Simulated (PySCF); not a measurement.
# One shape, several levels: C2H3FGaN (SMILES F[CH]1N=[CH][GaH]1)

Aim: a comparison of 5 runs (HF/3-21G, B3LYP/6-31G*, BP86/def2-SVP, PBE0/def2-SVP, BLYP/def2-SVPD) of C2H3FGaN. 

The results are computed with PySCF 2.14.0.

## 1. The system as given

C2H3FGaN has 8 atoms, charge 0, and is taken as a singlet. As SMILES, `F[CH]1N=[CH][GaH]1`. The shape is that of a PBE0-D4/def2-TZVP optimisation.

Bond lengths: F1–C2 1.370 Å, C2–N3 1.456 Å, N3–C4 1.281 Å, C2–Ga5 2.045 Å, C4–Ga5 1.992 Å, C2–H6 1.093 Å, C4–H7 1.091 Å, Ga5–H8 1.568 Å. Some angles: F1–C2–N3 111.4°, F1–C2–Ga5 120.1°, N3–C2–Ga5 87.3°, C2–N3–C4 109.0°, N3–C4–Ga5 94.6°, C2–Ga5–C4 67.1°, F1–C2–H6 107.7°, N3–C2–H6 109.0°, Ga5–C2–H6 119.0°, N3–C4–H7 119.1°.

## 2. Energy and forces at HF/3-21G (run 1)

The input, input.py:

```python
from pyscf import gto, scf

mol = gto.M(
    atom=[
    ('F', (-2.111100, -0.029000, 0.445400)),
    ('C', (-0.833000, 0.462900, 0.394800)),
    ('N', (0.096100, -0.395800, 1.114700)),
    ('C', (1.138600, -0.581000, 0.393600)),
    ('Ga', (0.319400, 0.154000, -1.266300)),
    ('H', (-0.838400, 1.451700, 0.860600)),
    ('H', (1.997700, -1.096100, 0.825400)),
    ('H', (0.322800, -0.023900, -2.824000)),
],
    max_memory=1860,
    verbose=4,
    basis='3-21g',
    spin=0,
)

hf = scf.RHF(mol)
hf.conv_tol = 1e-10
hf.kernel()
if not hf.converged:
    hf = hf.newton().run(hf.mo_coeff, hf.mo_occ)

e_final = hf.e_tot
print('E(%s) = %.9f' % ('HF', e_final))
grad = hf.nuc_grad_method().kernel()
hf.analyze()
```

On the command line:

```console
$ OMP_NUM_THREADS=1 python input.py
```

Log:

```text
PySCF version 2.14.0

[... 66 lines left out ...]
converged SCF energy = -2143.84834946111
[... 21 lines left out ...]
MO #1   energy= -376.47407265436   occ= 2
[... 6 lines left out ...]
MO #8   energy= -11.2639531432929  occ= 2
[... 6 lines left out ...]
MO #15  energy= -1.26575774116847  occ= 2
[... 6 lines left out ...]
MO #22  energy= -0.761623249015159 occ= 2
[... 6 lines left out ...]
MO #29  energy= -0.44308745455556  occ= 2
[... 6 lines left out ...]
MO #36  energy= 0.190794854116518  occ= 0
[... 6 lines left out ...]
MO #43  energy= 0.450929036293427  occ= 0
[... 6 lines left out ...]
MO #50  energy= 1.15197782678319   occ= 0
[... 6 lines left out ...]
MO #57  energy= 1.73205823764267   occ= 0
[... 6 lines left out ...]
MO #64  energy= 4.07780819849703   occ= 0
[... 36 lines left out ...]
pop of  3 C 3py           0.00471
pop of  3 C 3pz           0.00973
pop of  4 Ga 1s           1.99999
pop of  4 Ga 2s           1.99995
pop of  4 Ga 3s           1.99787
pop of  4 Ga 4s           1.07068
pop of  4 Ga 5s           0.00923
pop of  4 Ga 2px          1.99999
pop of  4 Ga 2py          1.99999
pop of  4 Ga 2pz          1.99997
pop of  4 Ga 3px          1.99988
pop of  4 Ga 3py          1.99987
pop of  4 Ga 3pz          1.99986
pop of  4 Ga 4px          0.41953
pop of  4 Ga 4py          0.20183
pop of  4 Ga 4pz          0.78514
pop of  4 Ga 5px          0.00862
pop of  4 Ga 5py          0.00157
pop of  4 Ga 5pz          0.01197
pop of  4 Ga 3dxy         1.99760
pop of  4 Ga 3dyz         1.99395
pop of  4 Ga 3dz^2        1.98543
pop of  4 Ga 3dxz         1.99057
pop of  4 Ga 3dx2-y2      1.99789
pop of  5 H 1s            0.89051
pop of  5 H 2s            0.01136
pop of  6 H 1s            0.88360
pop of  6 H 2s            0.01138
pop of  7 H 1s            1.08886
pop of  7 H 2s            0.00036
 ** Mulliken atomic charges  **
charge of    0F =     -0.31301
charge of    1C =      0.08108
charge of    2N =     -0.22526
charge of    3C =     -0.18536
charge of    4Ga =      0.52862
charge of    5H =      0.09812
charge of    6H =      0.10503
charge of    7H =     -0.08922
Dipole moment(X, Y, Z, Debye):  2.59585,  1.69010, -3.08519
```

Run time: 9 s. Hardware: 1 thread of Intel Xeon at 2.50GHz (Skylake/Cascade Lake), shared host; peak memory 0.13 GiB.

## 3. Energy and gradient at B3LYP/6-31G(d) (spherical functions) (run 2)

The input, mol.xyz:

```xyz
8

F     -2.111100    -0.029000     0.445400
C     -0.833000     0.462900     0.394800
N      0.096100    -0.395800     1.114700
C      1.138600    -0.581000     0.393600
Ga     0.319400     0.154000    -1.266300
H     -0.838400     1.451700     0.860600
H      1.997700    -1.096100     0.825400
H      0.322800    -0.023900    -2.824000
```

The input, input.py:

```python
import pyscf.grad
from pyscf import gto, dft

mol = gto.M(
    atom='mol.xyz',
    verbose=4,
    charge=0,
    max_memory=1860,
    basis='6-31g*',
    spin=0,
)

mf = dft.RKS(mol)
mf.xc = 'b3lyp'
mf.grids.level = 5
mf.conv_tol = 1e-10
mf.kernel()
if not mf.converged:
    mf = mf.newton().run(mf.mo_coeff, mf.mo_occ)

e_final = mf.e_tot
print('E(%s) = %.9f' % ('B3LYP', e_final))
grad = mf.Gradients().kernel()
mf.analyze()
```

On the command line:

```console
$ OMP_NUM_THREADS=1 python input.py
```

Log:

```text
PySCF version 2.14.0

[... 95 lines left out ...]
Total Energy =                       -2157.142242484434064
[... 10 lines left out ...]
MO #4   energy= -40.7178760268909  occ= 2
[... 8 lines left out ...]
MO #13  energy= -3.81055243876686  occ= 2
[... 8 lines left out ...]
MO #22  energy= -0.566666105603557 occ= 2
[... 8 lines left out ...]
MO #31  energy= -0.237698695450116 occ= 2
[... 8 lines left out ...]
MO #40  energy= 0.163684331204111  occ= 0
[... 8 lines left out ...]
MO #49  energy= 0.519409368496956  occ= 0
[... 8 lines left out ...]
MO #58  energy= 0.833204473510025  occ= 0
[... 8 lines left out ...]
MO #67  energy= 1.37113526333762   occ= 0
[... 8 lines left out ...]
MO #76  energy= 1.92596014714212   occ= 0
[... 8 lines left out ...]
MO #85  energy= 2.49342372687261   occ= 0
[... 8 lines left out ...]
MO #94  energy= 3.07353838158251   occ= 0
[... 66 lines left out ...]
pop of  4 Ga 3px          1.99995
pop of  4 Ga 3py          1.99992
pop of  4 Ga 3pz          1.99997
pop of  4 Ga 4px          0.43948
pop of  4 Ga 4py          0.23023
pop of  4 Ga 4pz          0.77262
pop of  4 Ga 5px          0.00919
pop of  4 Ga 5py          0.00237
pop of  4 Ga 5pz          0.01246
pop of  4 Ga 3dxy         1.99889
pop of  4 Ga 3dyz         1.99832
pop of  4 Ga 3dz^2        1.99616
pop of  4 Ga 3dxz         1.99773
pop of  4 Ga 3dx2-y2      1.99899
pop of  4 Ga 4dxy         0.00079
pop of  4 Ga 4dyz         0.00182
pop of  4 Ga 4dz^2        0.00372
pop of  4 Ga 4dxz         0.00290
pop of  4 Ga 4dx2-y2      0.00085
pop of  4 Ga 5dxy         0.00060
pop of  4 Ga 5dyz         0.00097
pop of  4 Ga 5dz^2        0.00177
pop of  4 Ga 5dxz         0.00090
pop of  4 Ga 5dx2-y2      0.00057
pop of  5 H 1s            0.87842
pop of  5 H 2s            0.00898
pop of  6 H 1s            0.87366
pop of  6 H 2s            0.00914
pop of  7 H 1s            1.03161
pop of  7 H 2s            0.00284
 ** Mulliken atomic charges  **
charge of    0F =     -0.28499
charge of    1C =      0.10934
charge of    2N =     -0.18028
charge of    3C =     -0.12632
charge of    4Ga =      0.28690
charge of    5H =      0.11260
charge of    6H =      0.11720
charge of    7H =     -0.03445
Dipole moment(X, Y, Z, Debye):  1.83850,  1.01896, -1.56229
```

Run time: 1.7 min. Hardware: 1 thread of Intel Xeon at 2.50GHz (Skylake/Cascade Lake), shared host; peak memory 0.93 GiB.

Runs 3 to 4 aren't shown in full; the table further down has their settings and results.

## 4. Energy and forces at BLYP/def2-SVPD (run 5)

The input, start.xyz:

```xyz
8
C2H3FGaN
F     -2.111100    -0.029000     0.445400
C     -0.833000     0.462900     0.394800
N      0.096100    -0.395800     1.114700
C      1.138600    -0.581000     0.393600
Ga     0.319400     0.154000    -1.266300
H     -0.838400     1.451700     0.860600
H      1.997700    -1.096100     0.825400
H      0.322800    -0.023900    -2.824000
```

The input, input.py:

```python
# F[CH]1N=[CH][GaH]1
from pyscf import gto, dft

mol = gto.M(
    atom='start.xyz',
    verbose=4,
    spin=0,
    basis='def2-svpd',
    max_memory=1860,
    charge=0,
)

ks = dft.RKS(mol)
ks.xc = 'blyp'
ks.grids.level = 5
ks.conv_tol = 1e-10
ks.kernel()
if not ks.converged:
    ks = ks.newton().run(ks.mo_coeff, ks.mo_occ)

e_tot = ks.e_tot
print(f'total energy: {e_tot:.8f} hartree')
grad = ks.nuc_grad_method().kernel()
ks.analyze()
```

On the command line:

```console
$ OMP_NUM_THREADS=1 python input.py
```

Log:

```text
PySCF version 2.14.0

[... 108 lines left out ...]
MO #2   energy= -45.3569491274466  occ= 2
[... 12 lines left out ...]
MO #15  energy= -0.855198026022885 occ= 2
[... 12 lines left out ...]
MO #28  energy= -0.318913220307309 occ= 2
[... 12 lines left out ...]
MO #41  energy= 0.0854456766546008 occ= 0
[... 12 lines left out ...]
MO #54  energy= 0.221450987614933  occ= 0
[... 12 lines left out ...]
MO #67  energy= 0.376113943613567  occ= 0
[... 12 lines left out ...]
MO #80  energy= 0.578213638926109  occ= 0
[... 12 lines left out ...]
MO #93  energy= 0.829525885372575  occ= 0
[... 12 lines left out ...]
MO #106 energy= 1.42775098657124   occ= 0
[... 12 lines left out ...]
MO #119 energy= 1.90510320674785   occ= 0
[... 12 lines left out ...]
MO #132 energy= 2.37221968915011   occ= 0
[... 12 lines left out ...]
MO #145 energy= 3.83157770346618   occ= 0
[... 117 lines left out ...]
pop of  4 Ga 5dx2-y2      0.00068
pop of  4 Ga 6dxy         0.00039
pop of  4 Ga 6dyz         0.00081
pop of  4 Ga 6dz^2        0.00071
pop of  4 Ga 6dxz         0.00082
pop of  4 Ga 6dx2-y2      0.00024
pop of  5 H 1s            0.88090
pop of  5 H 2s            0.00686
pop of  5 H 2px           0.00126
pop of  5 H 2py           0.00102
pop of  5 H 2pz           0.00064
pop of  5 H 3px           0.00098
pop of  5 H 3py           0.00095
pop of  5 H 3pz           0.00058
pop of  6 H 1s            0.87728
pop of  6 H 2s            0.00615
pop of  6 H 2px           0.00102
pop of  6 H 2py           0.00051
pop of  6 H 2pz           0.00096
pop of  6 H 3px           0.00135
pop of  6 H 3py           0.00021
pop of  6 H 3pz           0.00069
pop of  7 H 1s            1.04194
pop of  7 H 2s            0.00348
pop of  7 H 2px           0.00017
pop of  7 H 2py           0.00017
pop of  7 H 2pz           0.00153
pop of  7 H 3px           0.00029
pop of  7 H 3py           0.00014
pop of  7 H 3pz           0.00071
 ** Mulliken atomic charges  **
charge of    0F =     -0.28530
charge of    1C =      0.09961
charge of    2N =     -0.18618
charge of    3C =     -0.12371
charge of    4Ga =      0.32537
charge of    5H =      0.10682
charge of    6H =      0.11184
charge of    7H =     -0.04844
Dipole moment(X, Y, Z, Debye):  2.10635,  1.09241, -1.66975
```

It took 2.9 min on 1 thread of Intel Xeon at 2.50GHz (Skylake/Cascade Lake), shared host; peak memory 1.6 GiB.

## 5. All runs side by side

```
run                               level  integration grid   energy (Eh)  dipole moment (D)  HOMO energy (eV)  LUMO energy (eV)  wall time
  1                            HF/3-21G                 –  -2143.848349               4.37             -9.48              0.75        9 s
  2  B3LYP/6-31G* (spherical functions)                 5  -2157.142242               2.62             -6.47             -2.24    1.7 min
  3                       BP86/def2-SVP                 5  -2157.222554               2.41             -5.59             -2.94    1.8 min
  4                       PBE0/def2-SVP                 5  -2156.454424               2.98             -6.71             -2.04    2.3 min
  5                      BLYP/def2-SVPD                 5  -2156.994908               2.90             -5.59             -2.94    2.9 min
```

## 6. Outcome

```
                       quantity           value
            run 5: total energy  -2156.99491 Eh
           run 5: dipole moment          2.90 D
             run 5: HOMO energy        -5.59 eV
             run 5: LUMO energy        -2.94 eV
           run 5: HOMO–LUMO gap         2.65 eV
run 5: largest force on an atom      1.086 eV/Å
```

In words: The dipole moment (its size) runs from 2.41 D (BP86/def2-SVP) to 4.37 D (HF/3-21G). The two ends differ in method and basis. The HOMO–LUMO gap runs from 2.65 eV (BP86/def2-SVP) to 10.23 eV (HF/3-21G). Totals of different functionals can't be ranked against each other. All runs together took 8.9 min, the longest 2.9 min.
